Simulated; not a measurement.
# Li3Sb: the cost of one run

Method: DFT PBE, scalar-relativistic, plane waves, PAW.

1 further run of the same task is left out (set aside as unsound or not needed).

### 1 The starting structure

The structure is cubic, space group Fm-3m (No. 225). The conventional cell has a = 6.559 Å, b = 6.559 Å, c = 6.559 Å, α = 90.00°, β = 90.00°, γ = 90.00°. Li (site symmetry m-3m) has 8 Li at 2.84 Å as nearest neighbours. Li (site symmetry -43m) is surrounded by 4 Li at 2.84 Å and 4 Sb at 2.84 Å. Around Sb (site symmetry m-3m) lie 8 Li at 2.84 Å.

Coordinates:

```
Li Sb
1.0
     0.00000    3.27950    3.27950
     3.27950    0.00000    3.27950
     3.27950    3.27950    0.00000
Li Sb
3 1
Direct
  0.50000 0.50000 0.50000
  0.25000 0.25000 0.25000
  0.75000 0.75000 0.75000
  0.00000 0.00000 0.00000
```

The structure comes from the Crystallography Open Database.

### 6 Setting up the map

The energy is mapped over two normal modes frozen in (zone-centre modes of the cell shown).

- amplitude of mode 4 (167 cm⁻¹), largest displacement: 9 values from −0.700 to 0.700 Å
- amplitude of mode 5 (167 cm⁻¹), largest displacement: 9 values from −0.700 to 0.700 Å

Nothing else is relaxed (the cell and all other modes fixed). Energies count from the relaxed high-symmetry cell. Points are written as (first, second).

Displacement patterns for an amplitude of 1 (Å):

| atom | x1 | y1 | z1 | x2 | y2 | z2 |
| --- | --- | --- | --- | --- | --- | --- |
| Li1 | 1.000 | 0.000 | 0.000 | 0.000 | 1.000 | 0.000 |
| Li2 | 0.305 | 0.000 | 0.000 | 0.000 | 0.305 | 0.000 |
| Li3 | 0.305 | 0.000 | 0.000 | 0.000 | 0.305 | 0.000 |
| Sb4 | -0.092 | 0.000 | 0.000 | 0.000 | -0.092 | 0.000 |

(The set-up runs are not shown.)

### 7 Point (−0.350 Å, −0.350 Å)

input.yaml

```yaml
crystal:
  lattice:
    - [0.0, 3.2737522263, 3.2737522263]
    - [3.2737522263, 0.0, 3.2737522263]
    - [3.2737522263, 3.2737522263, 0.0]
  atoms:
    - { symbol: Li, position: [0.5, 0.5, 0.393089038] }
    - { symbol: Li, position: [0.25, 0.25, 0.2173485227] }
    - { symbol: Li, position: [0.75, 0.75, 0.7173485227] }
    - { symbol: Sb, position: [0.0, 0.0, 0.0098157406] }
basis:
  ecutwfc: 520.0
kpoints:
  mp_grid: { grid: [8, 8, 8] }
hamiltonian:
  xc: pbe
  pseudopotentials: { kind: paw }
scf:
  occupations: { method: gaussian, width: 0.05 }
output:
  forces: true
  stress: true
  eigenvalues: true
```

On the command line:

```bash
$ dft run input.yaml --threads 1 --pin off --max-ram 2048MiB --backend cpu --events-out ev --progress --plain --runs-dir out
```

**Question.** How long does this run take on 1 thread of Arm Neoverse N1, shared host, and how much memory does it need?

About 24 s, with a peak of 0.4 GiB.
